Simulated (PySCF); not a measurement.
# C5H12Se: a tour of settings, part 2 of 2

PySCF 2.14.0. Atoms count from 0. Earlier steps stand in the parts before.

## (5) Excited states and response: PBE/def2-SVPD

Job settings and geometry (Å):

```
{"job": {"kind": "uv", "xc": "PBE", "basis": "def2-SVPD", "nstates": 3, "ntriplets": 2, "tda": false, "scf": {"max_cycle": 81}}, "charge": 0, "multiplicity": 1}
C     -1.487179     0.320819     0.082995
C     -1.168852    -0.351425    -0.225785
C     -0.388500    -0.425796    -0.049501
Se     0.194755     0.325360    -0.486465
C      1.110705    -0.052157    -0.156072
C      1.722403     0.380727    -0.440840
H     -2.046335     0.359041    -0.046239
H     -1.430101     0.327526     0.655779
H     -1.216299     0.782031    -0.132644
H     -1.235285    -0.350580    -0.800132
H     -1.446924    -0.813478    -0.015940
H     -0.300188    -0.395497     0.520787
H     -0.178803    -0.926853    -0.247476
H      1.140472    -0.600326    -0.335701
H      1.097771    -0.042098     0.421507
H      2.221416     0.168151    -0.247145
H      1.727824     0.368343    -1.016462
H      1.678486     0.929556    -0.271891
```

With the program's defaults for keys left out, this is: TDDFT PBE/def2-SVPD, vertical, gas phase, core orbitals frozen in the response.

What it wrote:

```text
final grid: 133584 points
cycle   1  E = -2581.4752133391  dE =  2.394e+01  |g| = 3.959e+00  |ddm| = 1.792e+03
cycle   2  E = -2562.3384790928  dE =  1.914e+01  |g| = 9.152e+00  |ddm| = 3.947e+03
cycle   3  E = -2583.6820200473  dE = -2.134e+01  |g| = 1.319e+00  |ddm| = 4.061e+03
cycle   4  E = -2583.8410501615  dE = -1.590e-01  |g| = 1.127e+00  |ddm| = 1.835e+02
cycle   5  E = -2584.0181837113  dE = -1.771e-01  |g| = 1.326e-01  |ddm| = 9.478e+01
cycle   6  E = -2584.0212263532  dE = -3.043e-03  |g| = 8.507e-02  |ddm| = 2.209e+01
cycle   7  E = -2584.0224068475  dE = -1.180e-03  |g| = 2.123e-02  |ddm| = 8.101e+00
cycle   8  E = -2584.0224895747  dE = -8.273e-05  |g| = 2.868e-03  |ddm| = 3.363e+00
cycle   9  E = -2584.0224908140  dE = -1.239e-06  |g| = 9.184e-04  |ddm| = 4.384e-01
cycle  10  E = -2584.0224909867  dE = -1.726e-07  |g| = 2.740e-04  |ddm| = 1.513e-01
cycle  11  E = -2584.0224910030  dE = -1.629e-08  |g| = 7.135e-05  |ddm| = 4.761e-02
cycle  12  E = -2584.0224910040  dE = -1.071e-09  |g| = 1.073e-05  |ddm| = 1.133e-02
cycle  13  E = -2584.0224910041  dE = -1.637e-11  |g| = 4.678e-06  |ddm| = 2.674e-03
converged SCF energy = -2584.0224910041

Static polarisability (au): isotropic 82.754, principal 60.419 76.932 110.910

Singlet excitations
state   eV       nm        f      main configurations
  1   1.1550   1073.5   0.02240   H->L 1.00
  2   1.9141    647.7   0.00235   H->L+1 0.93
  3   2.0208    613.5   0.01070   H-1->L 0.99

Triplet excitations (Tamm-Dancoff, eV): 1.0018 1.7356
```

Run time: 56 s. Hardware: 1 thread of Intel Xeon Platinum 8488C, shared host; peak memory 0.76 GiB.

The run ended normally, but its values are not to be used for the molecule: all coordinates were scaled by 0.529, as when Å and bohr are mixed up. Its HOMO lies at -2.10 eV, against -5.90 eV in step 3 (PBE0/def2-SVPD), a different level, so the two don't compare directly.

## (6) NMR shieldings: B97-2/aug-cc-pVDZ in chloroform

Job settings and geometry (Å):

```
{"job": {"kind": "nmr", "xc": "B97-2", "basis": "aug-cc-pVDZ", "solvent": "chloroform", "pop": false}, "charge": 0, "multiplicity": 1}
C     -2.811303     0.606463     0.156891
C     -2.209550    -0.664320    -0.426815
C     -0.734404    -0.804908    -0.093574
Se     0.368156     0.615048    -0.919594
C      2.099631    -0.098596    -0.295032
C      3.255961     0.719711    -0.833346
H     -3.868309     0.678716    -0.087408
H     -2.703404     0.619141     1.239658
H     -2.299242     1.478320    -0.250745
H     -2.335132    -0.662723    -1.512536
H     -2.735206    -1.537766    -0.030132
H     -0.567464    -0.747631     0.984474
H     -0.338001    -1.752086    -0.467819
H      2.155902    -1.134832    -0.634596
H      2.075181    -0.079580     0.796800
H      4.199275     0.317866    -0.467192
H      3.266207     0.696300    -1.921479
H      3.172942     1.757195    -0.513971
```

With the program's defaults for keys left out, this is: GIAO B97-2/aug-cc-pVDZ NMR shielding, non-relativistic, IEF-PCM chloroform.

What it wrote:

```text
coarse grid: 62896 points
cycle   1  E = -2599.8297274589  dE = -5.922e-01  |g| = 3.721e-01  |ddm| = 9.254e+00
cycle   2  E = -2599.8260666204  dE =  3.661e-03  |g| = 4.039e-01  |ddm| = 1.843e+00
cycle   3  E = -2599.8701790337  dE = -4.411e-02  |g| = 3.069e-02  |ddm| = 8.796e-01
cycle   4  E = -2599.8703763879  dE = -1.974e-04  |g| = 1.769e-02  |ddm| = 1.284e-01
cycle   5  E = -2599.8704571109  dE = -8.072e-05  |g| = 3.832e-03  |ddm| = 4.696e-02
cycle   6  E = -2599.8704606090  dE = -3.498e-06  |g| = 1.242e-03  |ddm| = 1.102e-02
final grid: 133584 points
cycle   7  E = -2599.8704950751  dE =  1.461e-07  |g| = 1.564e-03  |ddm| = 2.266e-02
cycle   8  E = -2599.8704944830  dE =  5.922e-07  |g| = 2.152e-03  |ddm| = 7.332e-03
cycle   9  E = -2599.8704957209  dE = -1.238e-06  |g| = 1.528e-04  |ddm| = 4.180e-03
cycle  10  E = -2599.8704957273  dE = -6.361e-09  |g| = 1.611e-05  |ddm| = 3.649e-04
cycle  11  E = -2599.8704957274  dE = -6.321e-11  |g| = 5.778e-06  |ddm| = 5.405e-05
converged SCF energy = -2599.8704957274

GIAO shielding tensors (ppm)
atom      isotropic    diamagn.    paramagn.     s11        s22        s33       span
  0 C      180.224     205.389     -25.165    169.661    177.322    193.690     24.029
  1 C      170.126     208.368     -38.242    163.727    166.689    179.963     16.236
  2 C      153.592     214.704     -61.112    119.640    166.661    174.476     54.836
  3 Se    1767.978    2979.425   -1211.446   1449.473   1596.818   2257.645    808.172
  4 C      161.510     214.625     -53.115    132.756    168.272    183.502     50.747
  5 C      182.365     203.383     -21.018    172.075    176.116    198.905     26.830
  6 H       30.710      28.038       2.672     26.300     27.808     38.023     11.723
  7 H       31.053      25.652       5.402     27.323     28.938     36.900      9.577
  8 H       30.561      24.712       5.850     24.534     32.906     34.244      9.710
  9 H       30.091      26.915       3.176     25.652     29.287     35.334      9.682
 10 H       29.813      26.550       3.262     24.408     28.213     36.818     12.410
 11 H       28.968      28.473       0.495     23.797     28.146     34.961     11.164
 12 H       28.747      29.891      -1.144     22.470     28.787     34.983     12.513
 13 H       29.032      29.707      -0.675     23.159     28.535     35.402     12.243
 14 H       28.959      28.456       0.503     22.876     28.408     35.594     12.718
 15 H       30.292      28.818       1.474     25.525     27.177     38.172     12.647
 16 H       30.527      27.338       3.190     25.828     29.283     36.470     10.642
 17 H       30.560      26.736       3.824     25.771     29.409     36.499     10.728
```

Run time: 48 s. Hardware: 1 thread of Intel Xeon Platinum 8488C, shared host; peak memory 1.1 GiB.

In short: σ C2 153.6, C4 161.5, C1 170.1, C0 180.2, H11 28.86, H13 29.00 ppm (means over like atoms).

## (7) Comparing the runs: NMR shifts

Isotropic shieldings (ppm) of some atoms, chosen among heavy atoms and hydrogens apart, means over like atoms, with basis size and wall time:

```tsv
run	C2	C1	C0	C5	H15	H6	Se3	functions	time
PBE0/pcSseg-1	145.7	161.1	169.6	171.9	30.30	30.60	1620	186	30 s
B97-2/aug-cc-pVDZ in chloroform	153.6	170.1	180.2	182.4	30.46	30.78	1768	259	48 s
```

## (8) Summary of results

The summary covers parts 1 to 2.

| quantity | value |
| --- | --- |
| ¹³C shifts against TMS (PBE0/pcSseg-1) | 41.2, 32.4, 25.8, 17.3, 15.0 ppm |
| ¹H shifts against TMS (PBE0/pcSseg-1, means over atoms taken as alike) | 2.78, 2.66, 1.78, 1.41, 1.12 ppm |
| ⁷⁷Se shifts against Me2Se (PBE0/pcSseg-1) | 139 ppm |
| lowest singlet (PBE0/def2-SVPD) | 4.50 eV (276 nm), f = 0.000 |
| brightest single state of those computed | state 6, 6.67 eV, f = 0.035 |
| lowest triplet | 4.03 eV |
| largest coupling of the table (BP86/3-21G) | ¹J(C,H) C4–H13, 102.7 Hz (mean over like pairs) |
| range of the shielding of Se3 | 1620 to 1768 ppm |
| property runs in this session | 5, of which 0 failed and 1 gave unsound results |

Single values in the summary come from the first sound run of each kind (PBE0/pcSseg-1; PBE0/def2-SVPD; BP86/3-21G), which need not be the best level. The first singlet state (HOMO→LUMO 0.96) lies at 4.50 eV and is dark; of the 6 states computed, the strongest absorption comes from state 6 at 6.67 eV (the last computed, so partners may be missing). The lowest triplet lies 0.47 eV below the lowest singlet (triplets in Tamm-Dancoff, singlets in full TDDFT). At PBE0/def2-SVPD, states above −ε(HOMO) (5.90 eV) lie where TDDFT describes them poorly and they hang on the basis; the brightest is among them. The basis of BP86/3-21G has no polarisation functions, so its couplings are far from converged. Of the pairs tabulated at BP86/3-21G, C4–H13 (mean over like pairs) couples most strongly (102.7 Hz; Fermi contact 100.7 Hz). Couplings across rotatable bonds belong to this one conformer; where others are populated, the observed values are averages, and the simulated multiplets take (2 J gauche + J anti)/3 across rotating chain bonds. In ppm, Se3 moves most: its shielding spreads over 148 ppm, from 1620 (PBE0/pcSseg-1) to 1768 (B97-2/aug-cc-pVDZ in chloroform). Spin-orbit coupling is left out, which matters for shieldings and couplings at and beside the heavy atoms. Couplings from bases without tight functions are rough.
